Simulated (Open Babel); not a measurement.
**CH7FGeSi (SMILES F[CH]([SiH3])[GeH3]): a first try and a second**

Aim: the energy of CH7FGeSi at UFF.

The calculation is run with Open Babel 3.2.1.

3 further runs of the same task are left out: 1 that didn't finish, 2 set aside as unsound or not needed.

## 1. The molecule

CH7FGeSi: 11 atoms, total charge 0, spin state singlet. SMILES: `F[CH]([SiH3])[GeH3]`. The Si3–H7 distance was set to 1.710 Å, away from the relaxed value.

Bond lengths: F1–C2 1.343 Å, C2–Si3 1.845 Å, C2–Ge4 1.941 Å, C2–H5 1.120 Å, Si3–H6 1.499 Å, Si3–H8 1.476 Å, Ge4–H9 1.621 Å, Ge4–H10 1.535 Å, Ge4–H11 1.502 Å. Some angles: F1–C2–Si3 108.8°, F1–C2–Ge4 108.8°, Si3–C2–Ge4 107.8°, F1–C2–H5 112.5°, Si3–C2–H5 108.3°, Ge4–C2–H5 110.6°, C2–Si3–H6 109.8°, C2–Si3–H8 112.8°, C2–Ge4–H9 106.3°, C2–Ge4–H10 111.3°. A long bond or contact: Si3–H7 1.710 Å.

## 2. The input as first written

mol.sdf reads:

```

     RDKit          3D

 11 10  0  0  0  0  0  0  0  0999 V2000
   -1.3025    1.1489    0.7984 F   0  0  0  0  0  0  0  0  0  0  0  0
   -0.7185    0.3970   -0.1487 C   0  0  1  0  0  0  0  0  0  0  0  0
    0.9367    1.1121   -0.5392 Si  0  0  0  0  0  4  0  0  0  0  0  0
   -0.4411   -1.3896    0.5562 Ge  0  0  0  0  0  4  0  0  0  0  0  0
   -1.3167    0.3592   -1.0954 H   0  0  0  0  0  0  0  0  0  0  0  0
    1.7704    1.1710    0.7057 H   0  0  0  0  0  0  0  0  0  0  0  0
    1.7833    0.1407   -1.6634 H   0  0  0  0  0  0  0  0  0  0  0  0
    0.8550    2.4884   -1.0674 H   0  0  0  0  0  0  0  0  0  0  0  0
   -1.9108   -1.9712    0.9142 H   0  0  0  0  0  0  0  0  0  0  0  0
    0.3315   -1.3511    1.8822 H   0  0  0  0  0  0  0  0  0  0  0  0
    0.1887   -2.2893   -0.4687 H   0  0  0  0  0  0  0  0  0  0  0  0
  2  1  1  0
  3  2  1  0
  4  2  1  0
  2  5  1  6
  6  3  1  0
  7  3  1  0
  8  3  1  0
  9  4  1  0
 10  4  1  0
 11  4  1  0
M  END
$$$$
```

ff.py reads:

```python
import json, sys
from openbabel import openbabel as ob, pybel

mol = next(pybel.readfile("sdf", "mol.sdf"))
start = [list(a.coords) for a in mol.atoms]
symbols = [ob.GetSymbol(a.atomicnum) for a in mol.atoms]
print("formula", mol.formula, " perceived SMILES", mol.write("can").split()[0])

ff = ob.OBForceField.FindForceField("Dreiding")
if not ff.Setup(mol.OBMol):
    sys.exit("force field parameters are missing for this molecule")
unit = ff.GetUnit()
to_kcal = 1.0 if unit.startswith("kcal") else 1 / 4.184
e0 = ff.Energy()
print(f"start energy {e0:.5f} {unit}")
terms = dict(bond=ff.E_Bond(), angle=ff.E_Angle(), stretch_bend=ff.E_StrBnd(), torsion=ff.E_Torsion(), out_of_plane=ff.E_OOP(), van_der_waals=ff.E_VDW(), electrostatic=ff.E_Electrostatic())
for k, e in terms.items():
    print(f"{k:<15} {e:12.5f} {unit}")
print(f"{'total':<15} {ff.Energy():12.5f} {unit}")
out = dict(symbols=symbols, start=start, start_energy=e0 * to_kcal, energy=ff.Energy() * to_kcal, energy_term_names=list(terms), energy_terms=[e * to_kcal for e in terms.values()])
json.dump(out, open("results.json", "w"))
```

Command:

```sh
python ff.py
```

What it wrote:

```text
formula CH7FGeSi  perceived SMILES F[C@H]([GeH3])[SiH3]
AttributeError: 'NoneType' object has no attribute 'Setup'
```

Wall time 0.06 s (1 thread of AMD EPYC 9R45 (Zen 5), shared host).

## 3. Reading the log

The input was rejected.

The telling line is `AttributeError: 'NoneType' object has no attribute 'Setup'`. The fault: the keyword for the method is given a word that it doesn't take. 

## 4. Second attempt

input.sdf reads:

```

     RDKit          3D

 11 10  0  0  0  0  0  0  0  0999 V2000
   -1.3025    1.1489    0.7984 F   0  0  0  0  0  0  0  0  0  0  0  0
   -0.7185    0.3970   -0.1487 C   0  0  1  0  0  0  0  0  0  0  0  0
    0.9367    1.1121   -0.5392 Si  0  0  0  0  0  4  0  0  0  0  0  0
   -0.4411   -1.3896    0.5562 Ge  0  0  0  0  0  4  0  0  0  0  0  0
   -1.3167    0.3592   -1.0954 H   0  0  0  0  0  0  0  0  0  0  0  0
    1.7704    1.1710    0.7057 H   0  0  0  0  0  0  0  0  0  0  0  0
    1.7833    0.1407   -1.6634 H   0  0  0  0  0  0  0  0  0  0  0  0
    0.8550    2.4884   -1.0674 H   0  0  0  0  0  0  0  0  0  0  0  0
   -1.9108   -1.9712    0.9142 H   0  0  0  0  0  0  0  0  0  0  0  0
    0.3315   -1.3511    1.8822 H   0  0  0  0  0  0  0  0  0  0  0  0
    0.1887   -2.2893   -0.4687 H   0  0  0  0  0  0  0  0  0  0  0  0
  2  1  1  0
  3  2  1  0
  4  2  1  0
  2  5  1  6
  6  3  1  0
  7  3  1  0
  8  3  1  0
  9  4  1  0
 10  4  1  0
 11  4  1  0
M  END
$$$$
```

Edit ff.py of step 2 so:

```diff
@@ -3,3 +3,3 @@
 
-mol = next(pybel.readfile("sdf", "mol.sdf"))
+mol = next(pybel.readfile("sdf", "input.sdf"))
 start = [list(a.coords) for a in mol.atoms]
@@ -8,3 +8,3 @@
 
-ff = ob.OBForceField.FindForceField("Dreiding")
+ff = ob.OBForceField.FindForceField("UFF")
 if not ff.Setup(mol.OBMol):
```

Command:

```sh
python ff.py
```

What it wrote:

```text
formula CH7FGeSi  perceived SMILES F[C@H]([GeH3])[SiH3]
start energy 49.77064 kJ/mol
bond                50.91819 kJ/mol
angle                3.17247 kJ/mol
stretch_bend         0.00000 kJ/mol
torsion              0.50569 kJ/mol
out_of_plane         0.00000 kJ/mol
van_der_waals       -4.82571 kJ/mol
electrostatic        0.00000 kJ/mol
total               49.77064 kJ/mol
```

Wall time 0.06 s (1 thread of AMD EPYC 9R45 (Zen 5), shared host).

## 5. Outcome

At UFF:

```
                      quantity       value
steric energy (arbitrary zero)  0.01896 Eh
```
